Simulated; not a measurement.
**Alloy of AlN and ScN (9 of 48 Al sites exchanged), 96 atoms**

Wanted: the relaxed alloy cell and its gap (PBEsol and HSE06).

Method: density functional theory, PAW datasets, plane waves.

## 1. Starting point

96 atoms (39 Al, 9 Sc, 48 N); a = 9.671 Å, b = 11.167 Å, c = 9.766 Å, α = 90.00°, β = 90.00°, γ = 90.00°. All atoms were shaken off their sites by about 0.02 Å along each axis.

Steps to follow: (2) PBEsol cell relaxation at the single k point (¼, ¼, ¼), on 1 × NVIDIA H100 80GB HBM3 with 2 threads of AMD EPYC 7R13; (3) HSE06 single point at the Γ point alone, on 1 × NVIDIA H100 80GB HBM3 with 2 threads of AMD EPYC 7R13.

## 2. PBEsol relaxation of the cell and the positions

Contents of in.yaml:

```yaml
crystal:
  lattice:
    - [9.670779, 0.000000, 0.000000]
    - [0.000000, 11.166853, 0.000000]
    - [0.000000, 0.000000, 9.765542]
  atoms:
    - { symbol: Al, position: [0.167191, 0.081810, 0.241721] }
    - { symbol: Al, position: [0.002225, 0.330159, 0.242120] }
    - { symbol: Al, position: [0.501050, 0.083614, 0.247724] }
    - { symbol: Al, position: [0.333390, 0.334443, 0.744336] }
    - { symbol: Al, position: [0.167328, 0.579979, 0.248073] }
    - { symbol: Al, position: [0.002027, 0.833022, 0.243878] }
    - { symbol: Al, position: [0.834166, 0.083541, 0.742605] }
    - { symbol: Al, position: [0.666337, 0.333698, 0.240906] }
    - { symbol: Al, position: [0.665041, 0.334245, 0.744691] }
    - { symbol: Al, position: [0.497930, 0.583172, 0.242340] }
    - { symbol: Al, position: [0.496887, 0.585329, 0.743541] }
    - { symbol: Al, position: [0.331796, 0.837683, 0.242590] }
    - { symbol: Al, position: [0.333377, 0.833719, 0.741720] }
    - { symbol: Al, position: [0.835438, 0.581742, 0.243345] }
    - { symbol: Al, position: [0.833593, 0.579969, 0.743101] }
    - { symbol: Al, position: [0.665986, 0.837477, 0.242850] }
    - { symbol: Al, position: [0.666237, 0.832481, 0.742510] }
    - { symbol: Al, position: [0.003657, 0.167309, 0.492686] }
    - { symbol: Al, position: [0.002138, 0.166709, 0.995188] }
    - { symbol: Al, position: [0.334576, 0.164893, 0.494562] }
    - { symbol: Al, position: [0.333333, 0.166846, 0.996256] }
    - { symbol: Al, position: [0.168350, 0.413918, 0.491818] }
    - { symbol: Al, position: [0.166281, 0.416605, 0.992992] }
    - { symbol: Al, position: [0.004291, 0.667222, 0.487977] }
    - { symbol: Al, position: [0.000850, 0.667635, 0.991071] }
    - { symbol: Al, position: [0.666308, 0.168158, 0.490725] }
    - { symbol: Al, position: [0.663964, 0.165900, 0.996041] }
    - { symbol: Al, position: [0.498764, 0.417632, 0.493183] }
    - { symbol: Al, position: [0.499875, 0.417690, 0.989851] }
    - { symbol: Al, position: [0.332341, 0.664581, 0.494203] }
    - { symbol: Al, position: [0.335764, 0.669713, 0.990651] }
    - { symbol: Al, position: [0.168425, 0.917477, 0.989149] }
    - { symbol: Al, position: [0.833687, 0.411154, 0.491066] }
    - { symbol: Al, position: [0.835235, 0.416360, 0.991288] }
    - { symbol: Al, position: [0.669952, 0.665988, 0.495639] }
    - { symbol: Al, position: [0.669853, 0.666537, 0.990110] }
    - { symbol: Al, position: [0.500219, 0.918077, 0.492266] }
    - { symbol: Al, position: [0.502259, 0.918442, 0.995147] }
    - { symbol: Al, position: [0.834997, 0.916843, 0.993081] }
    - { symbol: Sc, position: [0.170277, 0.083146, 0.740864] }
    - { symbol: Sc, position: [0.000085, 0.332449, 0.744909] }
    - { symbol: Sc, position: [0.499418, 0.084216, 0.743598] }
    - { symbol: Sc, position: [0.335525, 0.332263, 0.244948] }
    - { symbol: Sc, position: [0.168330, 0.584417, 0.744540] }
    - { symbol: Sc, position: [0.000495, 0.831488, 0.743024] }
    - { symbol: Sc, position: [0.833943, 0.085665, 0.242153] }
    - { symbol: Sc, position: [0.168897, 0.915760, 0.490578] }
    - { symbol: Sc, position: [0.833978, 0.918713, 0.492693] }
    - { symbol: N, position: [0.999382, 0.165334, 0.192075] }
    - { symbol: N, position: [0.996559, 0.165167, 0.696279] }
    - { symbol: N, position: [0.336172, 0.168175, 0.196687] }
    - { symbol: N, position: [0.334316, 0.165445, 0.696909] }
    - { symbol: N, position: [0.165540, 0.415696, 0.197729] }
    - { symbol: N, position: [0.168737, 0.413237, 0.696304] }
    - { symbol: N, position: [0.000902, 0.668289, 0.194970] }
    - { symbol: N, position: [0.999574, 0.665685, 0.696314] }
    - { symbol: N, position: [0.667366, 0.165862, 0.198833] }
    - { symbol: N, position: [0.672228, 0.167865, 0.690000] }
    - { symbol: N, position: [0.501920, 0.415412, 0.199254] }
    - { symbol: N, position: [0.501949, 0.416869, 0.696126] }
    - { symbol: N, position: [0.333210, 0.665644, 0.197308] }
    - { symbol: N, position: [0.333368, 0.666507, 0.694173] }
    - { symbol: N, position: [0.167325, 0.919970, 0.194736] }
    - { symbol: N, position: [0.165447, 0.915847, 0.695962] }
    - { symbol: N, position: [0.833057, 0.415881, 0.195124] }
    - { symbol: N, position: [0.828939, 0.418683, 0.698372] }
    - { symbol: N, position: [0.665552, 0.668637, 0.197201] }
    - { symbol: N, position: [0.665108, 0.660540, 0.693291] }
    - { symbol: N, position: [0.499710, 0.919290, 0.193420] }
    - { symbol: N, position: [0.498817, 0.914284, 0.695373] }
    - { symbol: N, position: [0.834916, 0.919764, 0.196540] }
    - { symbol: N, position: [0.832067, 0.917335, 0.691807] }
    - { symbol: N, position: [0.167036, 0.086080, 0.444795] }
    - { symbol: N, position: [0.168308, 0.083358, 0.946724] }
    - { symbol: N, position: [0.004728, 0.332834, 0.444493] }
    - { symbol: N, position: [0.001878, 0.334660, 0.947999] }
    - { symbol: N, position: [0.497761, 0.084257, 0.446896] }
    - { symbol: N, position: [0.502156, 0.083226, 0.946712] }
    - { symbol: N, position: [0.333392, 0.333095, 0.443327] }
    - { symbol: N, position: [0.334902, 0.331059, 0.945004] }
    - { symbol: N, position: [0.165851, 0.581775, 0.446622] }
    - { symbol: N, position: [0.167674, 0.580726, 0.944577] }
    - { symbol: N, position: [0.997392, 0.836475, 0.444077] }
    - { symbol: N, position: [0.004248, 0.834943, 0.945845] }
    - { symbol: N, position: [0.832904, 0.084654, 0.441013] }
    - { symbol: N, position: [0.835975, 0.081785, 0.945695] }
    - { symbol: N, position: [0.665862, 0.335408, 0.447963] }
    - { symbol: N, position: [0.669352, 0.331547, 0.944558] }
    - { symbol: N, position: [0.500840, 0.582077, 0.444663] }
    - { symbol: N, position: [0.503043, 0.580455, 0.943543] }
    - { symbol: N, position: [0.335263, 0.834233, 0.444989] }
    - { symbol: N, position: [0.335727, 0.833518, 0.943541] }
    - { symbol: N, position: [0.828977, 0.584750, 0.444030] }
    - { symbol: N, position: [0.834805, 0.585049, 0.948971] }
    - { symbol: N, position: [0.668250, 0.835900, 0.443114] }
    - { symbol: N, position: [0.668228, 0.830594, 0.946485] }
  symmetry: { detect: false }
kpoints:
  mp_grid: { grid: [1, 1, 1], shift: [0.25, 0.25, 0.25] }
hamiltonian:
  xc: pbesol
scf:
  occupations: { method: fermi_dirac, width: 0.01 }
relax:
  f_tol: 0.03
  max_steps: 80
  escape_saddle: false
  adjacent_minimum: "off"
  cell: { fix: [alpha, beta, gamma] }
output:
  forces: true
  eigenvalues: true
  populations: true
  write_density: true
  write_potential: true
  elf: true
  volumetric_format: npy
```

Started as:

```
$ dft run in.yaml --threads 2 --pin off --max-ram 19000MiB --runs-dir r --events-out ev --progress --plain --backend cuda --devices 0, --max-vram 18GiB
```

Log:

```text
Pseudopotentials: kind: paw
Functional definition: PBEsol
  exchange = pbesol_x
  correlation = pbesol_c
Crystal: 96 atoms, lattice volume = 1054.602 Å³
Basis set: ecut = 420 eV, 20661 PW (Γ), exchange–correlation on 144×150×144 points (8 copies of the dense FFT grid, shifted against one another)
Bands: 324, of which v1, the nominal top of the filled ones, is band 228 counted from 1 (227 counted from 0)
Symmetry: 1 space group operations
k-points: 1
Non-local potential: Al, projectors of the file, l = 0: 2, l = 1: 2, l = 2: 1
Non-local potential: Sc, projectors of the file, l = 0: 3, l = 1: 2, l = 2: 3, l = 3: 1
Non-local potential: N, projectors of the file, l = 0: 2, l = 1: 2, l = 2: 1
PAW form: soft (Blöchl's): semilocal exchange-correlation on the pseudo side does not see the compensation charge
PAW frozen core: Al, regenerated for the run's functional, and the local potential with it (the file was generated under x = pbe(κ = 0.804, μ = 0.2195149727645171), c = pbe(β = 0.06672455060314922))
PAW frozen core: Sc, regenerated for the run's functional, and the local potential with it (the file was generated under x = pbe(κ = 0.804, μ = 0.2195149727645171), c = pbe(β = 0.06672455060314922))
PAW frozen core: N, regenerated for the run's functional, and the local potential with it (the file was generated under x = pbe(κ = 0.804, μ = 0.2195149727645171), c = pbe(β = 0.06672455060314922))
PAW one-centre angular grid: Al, 110 points (default); XC on 64 Gauss nodes
PAW one-centre angular grid: Sc, 590 points (default); XC on 64 Gauss nodes
PAW one-centre angular grid: N, 110 points (default); XC on 64 Gauss nodes
Initial density: superposition of atomic densities (neutral atoms: chi_scale 0, normalization atom), corrected by the library's trained network
Initial wavefunctions: pseudopotential atomic-orbital guess
Functional: x = pbesol(κ = 0.804, μ = 0.12345679012345678), c = pbesol(β = 0.046)
SCF iter   1: F=—  HF=-57760.222466 eV  |F-HF|=—  |Δ(HF+E_count)|=         —  Δρ=1.04e-2  dr2=1.22e0  ethr=1.77e-3  ⟨swp⟩=6.0  Hψ=1458  notcnv=0  defer=19
preconditioner: auto → Resta (q_TF=auto, 2.372 Å⁻¹)  ε∞=4.8  [insulator: Δε(μ)=4.049 eV  Ē_g=11.553 eV  σ=0.010 eV  W_gap=1.00  n_scr=244 (ndim 8)  ℏωp=22.4 eV  f_vac=0.000  D(μ)=0.00/eV (n_scr^D=0)  ε∞_Penn≈4.8]
SCF iter   2: F=—  HF=-57759.873597 eV  |F-HF|=—  |Δ(HF+E_count)|=   3.49e-1  Δρ=2.21e-3  dr2=5.28e-2  ethr=2.68e-4  ⟨swp⟩=2.0  Hψ=510  notcnv=0  defer=92
SCF iter   3: F=—  HF=-57759.864200 eV  |F-HF|=—  |Δ(HF+E_count)|=   9.40e-3  Δρ=1.02e-3  dr2=1.10e-2  ethr=1.16e-5  ⟨swp⟩=3.0  Hψ=454  notcnv=0  defer=92
SCF iter   4: F=—  HF=-57759.863582 eV  |F-HF|=—  |Δ(HF+E_count)|=   6.18e-4  Δρ=3.67e-4  dr2=1.30e-3  ethr=2.42e-6  ⟨swp⟩=2.0  Hψ=326  notcnv=0  defer=92
SCF iter   5: F=—  HF=-57759.862366 eV  |F-HF|=—  |Δ(HF+E_count)|=   1.22e-3  Δρ=1.32e-4  dr2=1.97e-4  ethr=2.85e-7  ⟨swp⟩=2.0  Hψ=382  notcnv=0  defer=92
SCF iter   6: F=—  HF=-57759.862350 eV  |F-HF|=—  |Δ(HF+E_count)|=   1.60e-5  Δρ=3.91e-5  dr2=1.45e-5  ethr=4.32e-8  ⟨swp⟩=2.0  Hψ=382  notcnv=0  defer=92
SCF iter   7: F=—  HF=-57759.864212 eV  |F-HF|=—  |Δ(HF+E_count)|=   1.86e-3  Δρ=1.50e-5  dr2=2.35e-6  ethr=3.18e-9  ⟨swp⟩=2.0  Hψ=533  notcnv=0  defer=92
SCF iter   8: F=—  HF=-57759.864212 eV  |F-HF|=—  |Δ(HF+E_count)|=   2.52e-7  Δρ=5.26e-6  dr2=2.50e-7  ethr=5.15e-10  ⟨swp⟩=2.0  Hψ=402  notcnv=0  defer=92
SCF iter   9: F=-57759.864212 eV  HF=-57759.864212 eV  |F-HF|=1.17e-8  |Δ(HF+E_count)|=   1.72e-8  Δρ=1.35e-6  dr2=2.06e-8  ethr=2.19e-11  ⟨swp⟩=17.0  Hψ=3020  notcnv=0
SCF 1 converged in 9 iterations: F = -57759.864212 eV  dr2 = 2.06e-8
relax step   1: F+E_penalty+E_count = -57759.86421170 eV  Δ(F+E_penalty+E_count) = +0.000e0 eV  max|allowed force component| = 4.122e0 eV/Å  Δτ_max = 0.0000 Å  P = +3.017 GPa  Ω = 1054.602 Å³  fix = [alpha, beta, gamma]  reactions: alpha +0.052, beta +0.170, gamma -0.090 GPa/rad  (9 SCF iters, dr2 threshold 1.00e-7 eV, accepted)
[... from here on, the SCF cycles and remarks between the steps are left out ...]
relax step   2: F+E_penalty+E_count = -57766.50150923 eV  Δ(F+E_penalty+E_count) = -6.637e0 eV  max|allowed force component| = 1.653e0 eV/Å  Δτ_max = 0.1327 Å  P = -0.667 GPa  Ω = 1066.645 Å³  energy of the carried Pulay correction = -3.562e-2 eV  fix = [alpha, beta, gamma]  reactions: alpha +0.016, beta +0.070, gamma -0.011 GPa/rad  (7 SCF iters, dr2 threshold 9.60e-6 eV, accepted)
relax step   3: F+E_penalty+E_count = -57768.28772404 eV  Δ(F+E_penalty+E_count) = -1.786e0 eV  max|allowed force component| = 3.340e-1 eV/Å  Δτ_max = 0.1216 Å  P = -0.126 GPa  Ω = 1063.714 Å³  energy of the carried Pulay correction = -2.699e-2 eV  fix = [alpha, beta, gamma]  reactions: alpha +0.063, beta +0.009, gamma -0.057 GPa/rad  (6 SCF iters, dr2 threshold 9.60e-6 eV, accepted)
relax step   4: F+E_penalty+E_count = -57768.34837733 eV  Δ(F+E_penalty+E_count) = -6.065e-2 eV  max|allowed force component| = 6.243e-2 eV/Å  Δτ_max = 0.0455 Å  P = +0.097 GPa  Ω = 1061.794 Å³  energy of the carried Pulay correction = -2.132e-2 eV  fix = [alpha, beta, gamma]  reactions: alpha +0.044, beta +0.013, gamma -0.067 GPa/rad  (6 SCF iters, dr2 threshold 6.97e-6 eV, accepted)
relax step   5: F+E_penalty+E_count = -57768.34853717 eV  Δ(F+E_penalty+E_count) = -1.598e-4 eV  max|allowed force component| = 7.707e-3 eV/Å  Δτ_max = 0.0068 Å  P = +0.012 GPa  Ω = 1062.354 Å³  energy of the carried Pulay correction = -2.298e-2 eV  fix = [alpha, beta, gamma]  reactions: alpha +0.051, beta +0.012, gamma -0.075 GPa/rad  (6 SCF iters, dr2 threshold 2.44e-7 eV, accepted)
relax step   6: F+E_penalty+E_count = -57768.38625920 eV  Δ(F+E_penalty+E_count) = -3.772e-2 eV  max|allowed force component| = 7.469e-3 eV/Å  Δτ_max = 0.0000 Å  P = +0.068 GPa  Ω = 1062.354 Å³  fix = [alpha, beta, gamma]  reactions: alpha +0.051, beta +0.015, gamma -0.077 GPa/rad  stress off target by 2.18e-1 GPa on what of the cell is left free  SCF on the basis re-selected at this cell (its ene [...]
relax step   7: F+E_penalty+E_count = -57768.38550845 eV  Δ(F+E_penalty+E_count) = +7.507e-4 eV  max|allowed force component| = 4.394e-3 eV/Å  Δτ_max = 0.0029 Å  P = +0.001 GPa  Ω = 1062.914 Å³  energy of the carried Pulay correction = -1.665e-3 eV  fix = [alpha, beta, gamma]  reactions: alpha +0.046, beta +0.016, gamma -0.074 GPa/rad  (6 SCF iters, dr2 threshold 1.18e-7 eV, accepted)
relax step   8: F+E_penalty+E_count = -57768.38717717 eV  Δ(F+E_penalty+E_count) = -1.669e-3 eV  max|allowed force component| = 4.329e-3 eV/Å  Δτ_max = 0.0000 Å  P = +0.002 GPa  Ω = 1062.914 Å³  fix = [alpha, beta, gamma]  reactions: alpha +0.047, beta +0.016, gamma -0.074 GPa/rad  stress off target by 3.81e-3 GPa on what of the cell is left free  SCF on the basis re-selected at this cell (its ene [...]
SCF converged after 8 iterations
Free energy (F): -57768.387177 eV
Harris-Foulkes:  -57768.387177 eV  (|F-HF|=0.00e0)
Internal energy: -57768.387177 eV  (E = F + TS)
E sigma→0 (E₀):  -57768.387177 eV
Fermi energy:    9.228119 eV
--- Per-component energies (eV) ---
  E_band       = -726.028018
  E_kinetic    = 9737.991475
  E_local      = -20479.022513  (includes V_loc(G=0)·N_el)
  E_nonlocal   = 3314.796328
  E_hartree    = 7432.844806
  E_xc         = -5407.071202
  E_vxc        = -6052.045975  (∫ρ·V_xc dr)
  E_paw        = -32014.086589  (= ΣΔE_a)
  E_vpaw       = -2113.441567  (= ΣTr[D̂ρ^β])
  E_aug_tail   = 0.004620  (compensation charges beyond the density's cutoff)
  E_ewald      = -20357.100494
  E_core_change = 3.256391  (= ΣΔE_core)
  E_smearing   = -0.000000  (= −TS)
  E_closure    = -0.000000  (closes the sum)
  Σ components = -57768.387177   (vs F -57768.387177, Δ=0.00e0)
--- Forces (eV/Å), atoms counted from 1 ---
  atom   1  Al     0.00116550     0.00028682    -0.00252657
  atom   2  Al    -0.00012583    -0.00113279    -0.00129036
[... 42 atoms left out ...]
  atom  45  Sc    -0.00072858    -0.00071392     0.00401518
  atom  46  Sc    -0.00037489    -0.00008939    -0.00331914
  atom  47  Sc    -0.00039167     0.00084011    -0.00268432
  atom  48  Sc    -0.00096836     0.00294449    -0.00127022
[... 7 atoms left out ...]
  atom  56  N     -0.00011085    -0.00334002    -0.00151856
[... 25 atoms left out ...]
  atom  82  N     -0.00033357     0.00003130     0.00240470
[... 1 atom left out ...]
  atom  84  N      0.00090198     0.00004045     0.00432849
[... 12 atoms left out ...]
  max |Σ_I F_I| component: 5.44e-5 eV/Å
--- Stress (GPa, compression-positive) ---
        0.001703       0.074198      -0.016276
        0.074197       0.001410      -0.046662
       -0.016277      -0.046664       0.003806
  P = ⅓ Tr σ = 0.0023 GPa (0.023 kbar)
--- Band table (eV) ---
  k-point 0: bands = [... 216 lower levels ..., "6.9872", "7.0056", "7.0529", "7.0785", "7.1059", "7.1380", "7.1624", "7.1790", "7.1959", "7.2426", "7.2705", "7.2863", "11.1680", "11.2879", "11.4525", "11.5596", "11.6225", "11.7038", "11.7600", "11.8191", "11.8667", "11.9365", "11.9950", "12.0243", ... 84 higher levels ...]
--- Relaxed structure (6 steps of the walk, 6 accepted, 2 SCFs on fresh bases) ---
  F+E_penalty+E_count = -57768.38717717 eV   max|allowed force component| = 4.329e-3 eV/Å   (the final SCF, on the basis selected at the relaxed cell)
  cell:  # Å, volume = 1062.9141 Å³
    - [9.59754166053332, -5.573310640579873e-144, 5.736095490035001e-144]
    - [-6.435504383534282e-144, 11.081483845322941, 4.933890608254029e-144]
    - [5.792302918301347e-144, 4.3147443562040506e-144, 9.994021050136196]
  atoms:
    - { symbol: Al, position: [0.16947738400995097, 0.08478136382487131, 0.24801076310092976] }
    - { symbol: Al, position: [0.00013997448228388566, 0.3394587794069215, 0.2510635948439191] }
[... 94 atoms left out; the next input holds them all, rounded ...]
--- Löwdin populations: 96 sites ---
  site symbol       q [e]
     0     Al      1.9838
     1     Al      1.9559
[... 94 atoms left out ...]
  spilling = 0.006753 (of n_electrons = 456.000000)
```

It took 44 s on 1 × NVIDIA H100 80GB HBM3 with 2 threads of AMD EPYC 7R13, shared host; peak host memory 1.4 GiB.

Recorded steps of the relaxation (solves on a freshly chosen basis count as rows, and their energies jump a little):

```
accepted step  energy change (eV)  largest force component (eV/Å)  SCF cycles  pressure (GPa)
            1               0.000                           4.122           9            3.02
            2              -6.637                           1.653           7           -0.67
            3              -8.424                           0.334           6           -0.13
            4              -8.484                           0.062           6            0.10
            5              -8.484                           0.008           6            0.01
            6              -8.522                           0.007           6            0.07
            7              -8.521                           0.004           6            0.00
            8              -8.523                           0.004           8            0.00
```

Largest shifts, less the median shift:

```
atom  shift (Å)      dx      dy      dz
 N57      0.240  -0.167   0.121  -0.122
 N59      0.236   0.109   0.129  -0.165
 N91      0.227   0.127  -0.121  -0.144
 N56      0.224  -0.136  -0.087  -0.155
 N64      0.216   0.149  -0.128  -0.092
 N49      0.213   0.163   0.133  -0.032
 N52      0.210   0.046   0.154  -0.136
 N83      0.210  -0.009  -0.190  -0.089
```

|  | before | after | change |
| --- | --- | --- | --- |
| a (Å) | 9.671 | 9.598 | -0.76 % |
| b (Å) | 11.167 | 11.081 | -0.76 % |
| c (Å) | 9.766 | 9.994 | +2.34 % |
| volume (Å³/atom) | 10.985 | 11.072 | +0.79 % |

Bond lengths by pair after relaxation (within a distance cut, which drops stretched bonds):

```
pair  count  mean (Å)  spread (Å)  least   most
Al–N    156     1.908       0.027  1.859  1.989
N–Sc     36     2.052       0.022  2.012  2.092
```

Top filled level 7.286 eV, lowest empty level 11.168 eV: 3.88 eV apart at the single k point (¼, ¼, ¼).

Density in a lattice plane of the grid's cell (edges 11.08 and 9.99 Å, at 0.167 of the third edge), which holds Al and Sc and N.

Ten even steps from '0' (0.03 e/Å³) to '9' (7.22 e/Å³):
```
034200000000034300000000
012100000000012100000000
001000000000001000000000
048400000000048400000000
069500000231059600000341
012000000342012100000341
000000000110000000000110
000000000000000000000120
001100000000012100000795
024410000000034300000483
012200000000012100000000
000000000000000000000000
000000000000000000000010
000000000143100000000342
000000000243000000000242
000000000010000000000000
000000000000000000000000
013100000000012100000000
```
Columns run along the first of these edges and rows up along the second, over one cell in 24 and 18 even steps from the bottom left corner. Atoms in the plane (fractional): Al at (0.08, 0.25), Al at (0.59, 0.25), Al at (0.42, 0.50), Al at (0.42, 0.00), Al at (0.91, 0.01), Sc at (0.08, 0.74), Sc at (0.58, 0.74), Sc at (0.91, 0.48), N at (0.43, 0.19), N at (0.41, 0.68), N at (0.91, 0.20), N at (0.90, 0.69), N at (0.10, 0.44), N at (0.08, 0.95), N at (0.58, 0.44), N at (0.58, 0.95).

ELF in the same plane.

Ten even steps from '0' (0.00) to '9' (0.87):
```
971872011003980782011004
799961001113799961001113
023200000111013200001121
185930014786186930025885
272820038979272840048879
348400038839448500049759
300000016998400000026876
035421002332245520000453
189983011000998972005827
292494011003980872002867
398983001112799961000241
268841000111268730001122
600011014788600010016888
910011017958930011028829
830111016947950110027869
311100004899511000004898
356520001222246520001111
998972011000998972011001
```
Columns run along the first of these edges and rows up along the second, over one cell in 24 and 18 even steps from the bottom left corner. Atoms in the plane (fractional): Al at (0.08, 0.25), Al at (0.59, 0.25), Al at (0.42, 0.50), Al at (0.42, 0.00), Al at (0.91, 0.01), Sc at (0.08, 0.74), Sc at (0.58, 0.74), Sc at (0.91, 0.48), N at (0.43, 0.19), N at (0.41, 0.68), N at (0.91, 0.20), N at (0.90, 0.69), N at (0.10, 0.44), N at (0.08, 0.95), N at (0.58, 0.44), N at (0.58, 0.95).

Both are smooth fields of the valence electrons: close to the nuclei they are not physical.

Outside the cores ELF peaks at 0.89 on the N–Al line, 0.8 Å from N; 0.85 in the shell around N, 0.7 Å from N; 0.85 beside N, off the lines to its neighbours, 0.8 Å from N.

(Continued in part 2 of 2.)
